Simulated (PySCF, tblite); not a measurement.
# C4H7ClGeO: geometry, infrared bands and NMR shifts

What infrared bands and NMR shifts should C4H7ClGeO (`C=[C]([GeH2][Cl])C(C)=O`) show?

Computed with tblite 0.8.0 and PySCF 2.14.0, with density-fitted response routines of our own, on a single molecule in the gas phase. Atoms count from 0, in the outputs and in this text.

## Step 1: Starting geometry

14 atoms, charge 0, multiplicity 1; geometry from: force field or distance geometry start.

Bonds of the start (Å): C0–C1 1.30, C1–Ge2 1.92, Ge2–Cl3 2.17, C1–C4 1.46, C4–C5 1.47, C4–O6 1.27, C0–H7 1.10, C0–H8 1.10, Ge2–H9 1.56, Ge2–H10 1.55, C5–H11 1.12, C5–H12 1.09, C5–H13 1.11.

## Step 2: Relaxing the molecule with GFN2-xTB

What the job is given:

```
{"job": {"kind": "relax", "xc": "GFN2-xTB", "basis": "xTB"}, "charge": 0, "multiplicity": 1}
C     -0.150800     1.543700    -0.251500
C      0.271300     0.333300    -0.041000
Ge     2.171600     0.047500     0.045700
Cl     3.203000     0.785500    -1.712100
C     -0.583000    -0.834000     0.168500
C     -2.052200    -0.809600     0.135000
O     -0.027200    -1.962100     0.363400
H      0.582600     2.360200    -0.378500
H     -1.220700     1.800800    -0.308700
H      2.726500     0.696700     1.356300
H      2.402900    -1.480700     0.167000
H     -2.400200    -1.665300    -0.505200
H     -2.430100     0.158600    -0.195500
H     -2.494300    -0.975100     1.134400
```

Started as:

```sh
$ OMP_NUM_THREADS=1 python probes_run.py task.json out
```

This one command runs all jobs of the session in turn.

Standard output:

```text
step      E/eV     max force
  0    -616.56719    4.188
  1    -616.71661    4.146
  2    -616.85593    0.701
  3    -616.88498    0.619
  4    -616.91969    0.577
  5    -616.93986    0.577
  6    -616.96207    0.400
  7    -616.97136    0.276
  8    -616.98090    0.249
  9    -616.98695    0.262
 10    -616.99172    0.199
 11    -616.99411    0.120
 12    -616.99559    0.099
 13    -616.99668    0.078
 14    -616.99771    0.078
 15    -616.99878    0.087
 16    -616.99990    0.088
 17    -617.00089    0.088
 18    -617.00156    0.058
 19    -617.00191    0.045
 20    -617.00213    0.041
 21    -617.00234    0.037
 22    -617.00256    0.047
 23    -617.00281    0.042
 24    -617.00312    0.055
 25    -617.00351    0.063
 26    -617.00395    0.066
 27    -617.00441    0.059
 28    -617.00487    0.055
 29    -617.00531    0.050
 30    -617.00566    0.043
 31    -617.00593    0.050
 32    -617.00618    0.062
 33    -617.00651    0.066
 34    -617.00697    0.069
 35    -617.00750    0.062
 36    -617.00799    0.072
 37    -617.00844    0.080
 38    -617.00903    0.083
 39    -617.01016    0.100
 40    -617.01201    0.156
 41    -617.01421    0.190
 42    -617.01640    0.180
 43    -617.01880    0.190
 44    -617.02167    0.156
 45    -617.02496    0.154
 46    -617.02904    0.218
 47    -617.03458    0.283
 48    -617.04060    0.304
 49    -617.04085    0.219
 50    -617.04981    0.282
 51    -617.05323    0.155
 52    -617.05665    0.131
 53    -617.06454    0.224
 54    -617.06831    0.148
 55    -617.07127    0.107
 56    -617.07366    0.101
 57    -617.07522    0.095
 58    -617.07684    0.128
 59    -617.07828    0.150
 60    -617.07994    0.108
 61    -617.08140    0.076
 62    -617.08196    0.057
 63    -617.08236    0.053
 64    -617.08263    0.043
 65    -617.08308    0.046
 66    -617.08371    0.056
 67    -617.08441    0.050
 68    -617.08511    0.068
 69    -617.08567    0.066
 70    -617.08612    0.046
 71    -617.08640    0.042
 72    -617.08677    0.050
 73    -617.08736    0.061
 74    -617.08818    0.088
 75    -617.08936    0.127
 76    -617.09090    0.151
 77    -617.09271    0.145
 78    -617.09479    0.097
 79    -617.09634    0.133
 80    -617.09738    0.128
 81    -617.09862    0.096
 82    -617.09964    0.082
 83    -617.10037    0.067
 84    -617.10138    0.077
 85    -617.10234    0.081
 86    -617.10316    0.067
 87    -617.10371    0.079
 88    -617.10411    0.062
 89    -617.10444    0.065
 90    -617.10486    0.065
 91    -617.10550    0.053
 92    -617.10615    0.067
 93    -617.10668    0.070
 94    -617.10714    0.058
 95    -617.10759    0.053
 96    -617.10820    0.061
 97    -617.10895    0.068
 98    -617.10969    0.066
 99    -617.11038    0.072
100    -617.11110    0.078
101    -617.11185    0.086
102    -617.11284    0.079
103    -617.11446    0.115
104    -617.11548    0.106
105    -617.11658    0.074
106    -617.11719    0.052
107    -617.11728    0.040
108    -617.11752    0.033
109    -617.11769    0.040
110    -617.11795    0.048
111    -617.11822    0.041
112    -617.11846    0.032
113    -617.11861    0.024
114    -617.11869    0.020
115    -617.11876    0.021
116    -617.11883    0.021
117    -617.11891    0.022
118    -617.11902    0.022
119    -617.11918    0.025
120    -617.11938    0.028
121    -617.11957    0.031
122    -617.11970    0.031
123    -617.11983    0.025
124    -617.12001    0.041
125    -617.12027    0.032
126    -617.12056    0.033
127    -617.12075    0.031
128    -617.12089    0.029
129    -617.12104    0.025
130    -617.12125    0.046
131    -617.12162    0.069
132    -617.12219    0.077
133    -617.12285    0.055
134    -617.12334    0.039
135    -617.12361    0.029
136    -617.12378    0.041
137    -617.12397    0.050
138    -617.12417    0.053
139    -617.12442    0.048
140    -617.12468    0.033
141    -617.12486    0.033
142    -617.12498    0.040
143    -617.12516    0.041
144    -617.12543    0.044
145    -617.12574    0.046
146    -617.12606    0.030
147    -617.12635    0.024
148    -617.12657    0.041
149    -617.12674    0.045
150    -617.12685    0.029
151    -617.12691    0.041
152    -617.12695    0.025
153    -617.12699    0.011
154    -617.12702    0.009
```

Relaxation path: (not every step is listed)

```csv
step,energy from step 0 (eV),largest force (eV/Å)
0,0.0000,4.1877
1,-0.1494,4.1458
2,-0.2887,0.7009
3,-0.3178,0.6192
4,-0.3525,0.5770
5,-0.3727,0.5769
6,-0.3949,0.4002
7,-0.4042,0.2764
8,-0.4137,0.2493
22,-0.4354,0.0471
36,-0.4408,0.0717
50,-0.4826,0.2823
64,-0.5154,0.0426
78,-0.5276,0.0966
92,-0.5390,0.0675
106,-0.5500,0.0518
120,-0.5522,0.0278
134,-0.5562,0.0393
148,-0.5594,0.0409
149,-0.5596,0.0449
150,-0.5597,0.0291
151,-0.5597,0.0412
152,-0.5598,0.0246
153,-0.5598,0.0108
154,-0.5598,0.0087
```

Close pairs (by a distance rule), those that changed most:

| bond | before (Å) | after (Å) | change (Å) |
| --- | --- | --- | --- |
| Ge2–Cl3 | 2.168 | 2.097 | -0.070 |
| C1–Ge2 | 1.924 | 1.985 | +0.061 |
| C4–O6 | 1.273 | 1.214 | -0.059 |
| Ge2–H10 | 1.550 | 1.503 | -0.048 |
| Ge2–H9 | 1.564 | 1.520 | -0.044 |
| C5–H11 | 1.124 | 1.087 | -0.037 |
| C4–C5 | 1.470 | 1.502 | +0.032 |
| C0–C1 | 1.299 | 1.328 | +0.029 |

The next job starts from the end point, and lists it.

## Step 3: Vibrational analysis with GFN2-xTB

What the job is given:

```
{"job": {"kind": "ir", "xc": "GFN2-xTB", "basis": "xTB"}, "charge": 0, "multiplicity": 1}
C     -0.254694     1.599620     0.324297
C      0.256459     0.386651     0.149944
Ge     2.196473    -0.023899     0.061480
Cl     2.682590    -0.388379    -1.945715
C     -0.514668    -0.855405    -0.037355
C     -2.011071    -0.793427    -0.147120
O      0.105507    -1.896874    -0.104974
H      0.394623     2.452857     0.450119
H     -1.315691     1.798628     0.356089
H      2.950926     1.226404     0.483594
H      2.641895    -1.185390     0.904220
H     -2.408055    -1.789729    -0.322794
H     -2.294038    -0.137677    -0.967544
H     -2.430932    -0.393852     0.773593
```

Standard output:

```text
mode    cm-1     km/mol
  1      32.6      0.64
  2      55.8      3.01
  3      86.2      0.64
  4     138.5      0.89
  5     165.9     20.87
  6     273.5      5.21
  7     287.3      4.15
  8     311.3      4.05
  9     379.2     48.54
 10     440.3     48.08
 11     522.6     18.33
 12     538.9      6.95
 13     585.2      2.43
 14     611.2     10.71
 15     676.7    225.02
 16     688.5    142.70
 17     807.5    207.29
 18     829.5     15.66
 19     922.2     20.92
 20     982.6     15.33
 21     994.5     27.46
 22    1071.3     17.28
 23    1239.4    150.96
 24    1362.8     37.89
 25    1395.3     25.15
 26    1453.0      5.74
 27    1455.4     10.65
 28    1657.0     61.87
 29    1705.0    194.45
 30    1851.6    270.93
 31    1968.0    320.74
 32    3027.4      7.11
 33    3032.8      3.54
 34    3056.4      6.86
 35    3063.2     17.61
 36    3087.6     24.82
```

Which atoms move in the most intense modes:

```csv
cm⁻¹,km/mol,atoms
677,225.0,"H9 39 %, H10 17 %"
688,142.7,"H9 22 %, H7 22 %, H8 20 %, H10 13 %"
808,207.3,"H10 46 %, H9 44 %"
1239,151.0,"C4 53 %, C1 22 %"
1657,61.9,"C1 50 %, C0 40 %"
1705,194.4,"C4 58 %, O6 37 %"
1852,270.9,H9 92 %
1968,320.7,H10 92 %
```

## Step 4: NMR shieldings: PBE0/pcSseg-1

Settings changed since step 3:

```diff
@@ -1,2 +1,2 @@
-{"job": {"kind": "ir", "xc": "GFN2-xTB", "basis": "xTB"}, "charge": 0, "multiplicity": 1}
+{"job": {"kind": "nmr", "xc": "PBE0", "basis": "pcSseg-1"}, "charge": 0, "multiplicity": 1}
 C     -0.254694     1.599620     0.324297
```

Method: GIAO PBE0/pcSseg-1 NMR shielding, non-relativistic, gas phase.

Standard output:

```text
coarse grid: 56936 points
cycle   1  E = -2767.9561578381  dE =  2.450e-01  |g| = 1.168e+00  |ddm| = 3.631e+00
cycle   2  E = -2767.5397285310  dE =  4.164e-01  |g| = 1.838e+00  |ddm| = 2.883e+00
cycle   3  E = -2768.0952672199  dE = -5.555e-01  |g| = 4.449e-01  |ddm| = 2.466e+00
cycle   4  E = -2768.1311814757  dE = -3.591e-02  |g| = 8.450e-02  |ddm| = 4.200e-01
cycle   5  E = -2768.1321649407  dE = -9.835e-04  |g| = 1.667e-02  |ddm| = 8.587e-02
cycle   6  E = -2768.1322113529  dE = -4.641e-05  |g| = 9.518e-03  |ddm| = 2.484e-02
cycle   7  E = -2768.1322337414  dE = -2.239e-05  |g| = 2.522e-03  |ddm| = 9.948e-03
cycle   8  E = -2768.1322350895  dE = -1.348e-06  |g| = 6.935e-04  |ddm| = 2.296e-03
final grid: 118432 points
cycle   9  E = -2768.1322604902  dE =  2.882e-07  |g| = 1.416e-03  |ddm| = 3.159e-03
cycle  10  E = -2768.1322590336  dE =  1.457e-06  |g| = 3.004e-03  |ddm| = 4.146e-03
cycle  11  E = -2768.1322609295  dE = -1.896e-06  |g| = 1.579e-04  |ddm| = 2.858e-03
cycle  12  E = -2768.1322609349  dE = -5.354e-09  |g| = 3.160e-05  |ddm| = 1.316e-04
cycle  13  E = -2768.1322609351  dE = -2.319e-10  |g| = 6.807e-06  |ddm| = 2.996e-05
converged SCF energy = -2768.1322609351

GIAO shielding tensors (ppm)
atom      isotropic    diamagn.    paramagn.     s11        s22        s33       span
  0 C       43.767     254.825    -211.058    -78.207     46.680    162.828    241.035
  1 C       23.071     267.722    -244.651    -67.851     17.678    119.387    187.238
  2 Ge    1384.482    2753.509   -1369.027   1323.670   1336.697   1493.080    169.410
  3 Cl    1025.488    1148.395    -122.907    979.329   1013.337   1083.798    104.469
  4 C      -17.950     248.744    -266.693   -104.396    -51.631    102.178    206.574
  5 C      161.188     253.061     -91.873    140.716    152.272    190.575     49.860
  6 O     -368.596     401.868    -770.463   -975.968   -414.851    285.031   1260.999
  7 H       24.928      30.914      -5.986     21.395     23.337     30.051      8.656
  8 H       24.918      32.258      -7.341     22.381     24.230     28.142      5.762
  9 H       26.712      28.050      -1.338     20.106     22.102     37.927     17.822
 10 H       25.863      27.844      -1.981     20.065     20.263     37.259     17.194
 11 H       29.363      28.652       0.711     25.690     27.892     34.509      8.819
 12 H       29.227      30.619      -1.392     25.831     28.928     32.922      7.090
 13 H       29.197      30.313      -1.116     25.506     28.763     33.322      7.815
```

Run time: 27 s. Hardware: 1 thread of Arm Neoverse V2, shared host; peak memory 0.8 GiB.

Shifts follow as δ = σ(reference) − σ, with reference shieldings (ppm) from runs at the same level and on the same kind of geometry: ¹H TMS 31.72, ¹³C TMS 186.9, ¹⁷O H2O 336.1, ⁷³Ge GeMe4 1331, ³⁵Cl HCl 950. The references are single molecules in the gas phase, so shifts against H2O, NH3, PH3, H3PO4 or CFCl3 are not on the usual liquid scales and can be off by tens of ppm. Atoms listed in one row are averaged.

| atoms | environment | σ (ppm) | δ (ppm) |
| --- | --- | --- | --- |
| C4 | ketone carbonyl carbon | -17.9 | 204.9 |
| C1 | α carbon of a C=C–C=O unit | 23.1 | 163.9 |
| C0 | β carbon of a C=C–C=O unit | 43.8 | 143.2 |
| C5 | methyl carbon α to a carbonyl | 161.2 | 25.7 |
| H8 | hydrogen on a β carbon of a C=C–C=O unit | 24.92 | 6.80 |
| H7 | hydrogen on a β carbon of a C=C–C=O unit | 24.93 | 6.79 |
| H9, H10 | hydrogen on a germanium bonded to C, Cl | 26.29 | 5.43 |
| H11, H12, H13 | hydrogen on a methyl carbon α to a carbonyl | 29.26 | 2.45 |
| Ge2 | germanium bonded to C, Cl, 2 H | 1384 | -54 |
| Cl3 | chlorine bonded to Ge | 1025 | -76 |
| O6 | ketone oxygen | -368.6 | 704.7 |

Charges from the same density, by scheme (e):

```csv
atoms,Mulliken,IAO,Hirshfeld,ESP fit
C0,-0.02,-0.25,-0.06,-0.34
C1,-0.70,-0.27,-0.10,-0.14
Ge2,0.66,0.70,0.34,0.22
Cl3,-0.33,-0.31,-0.16,-0.19
C4,0.29,0.38,0.16,0.68
C5,-0.23,-0.47,-0.12,-0.61
O6,-0.36,-0.41,-0.21,-0.48
```

Mayer bond orders: C0–C1 1.94, C1–Ge2 0.81, Ge2–Cl3 0.96, C1–C4 0.91, C4–C5 1.05, C4–O6 1.93.

## Step 5: What came out

| quantity | value |
| --- | --- |
| strongest single infrared mode (GFN2-xTB) | 1968 cm⁻¹, 321 km/mol |
| zero-point energy (GFN2-xTB) | 58.3 kcal/mol |
| ¹³C shifts against TMS (PBE0/pcSseg-1) | 204.9, 163.9, 143.2, 25.7 ppm |
| ¹H shifts against TMS (PBE0/pcSseg-1, means over atoms taken as alike) | 6.80, 6.79, 5.43, 2.45 ppm |
| ⁷³Ge shifts against GeMe4 (PBE0/pcSseg-1) | -54 ppm |
| ³⁵Cl shifts against HCl (PBE0/pcSseg-1) | -76 ppm |
| ¹⁷O shifts against H2O (PBE0/pcSseg-1) | 704.7 ppm |

What this shows: Over 154 steps the energy fell by 0.560 eV; of the close pairs, Ge2–Cl3 changed most, 2.168 to 2.097 Å. All 36 modes are real, so the xTB geometry is a minimum. The strongest single mode, at 1968 cm⁻¹, moves mainly H10. Unscaled tight-binding wavenumbers are off by several per cent, some by more. Its intensities can rank the bands wrongly. The most deshielded carbon is C4 (ketone carbonyl carbon), at 204.9 ppm: low-lying n→π* states of the double bond to the heteroatom give a large paramagnetic term (-267 ppm). At PBE0/pcSseg-1: Shielding is most anisotropic at O6 (span 1261 ppm, paramagnetic term -770 ppm). Spin-orbit coupling is left out, which matters for shieldings and couplings at and beside the heavy atoms.
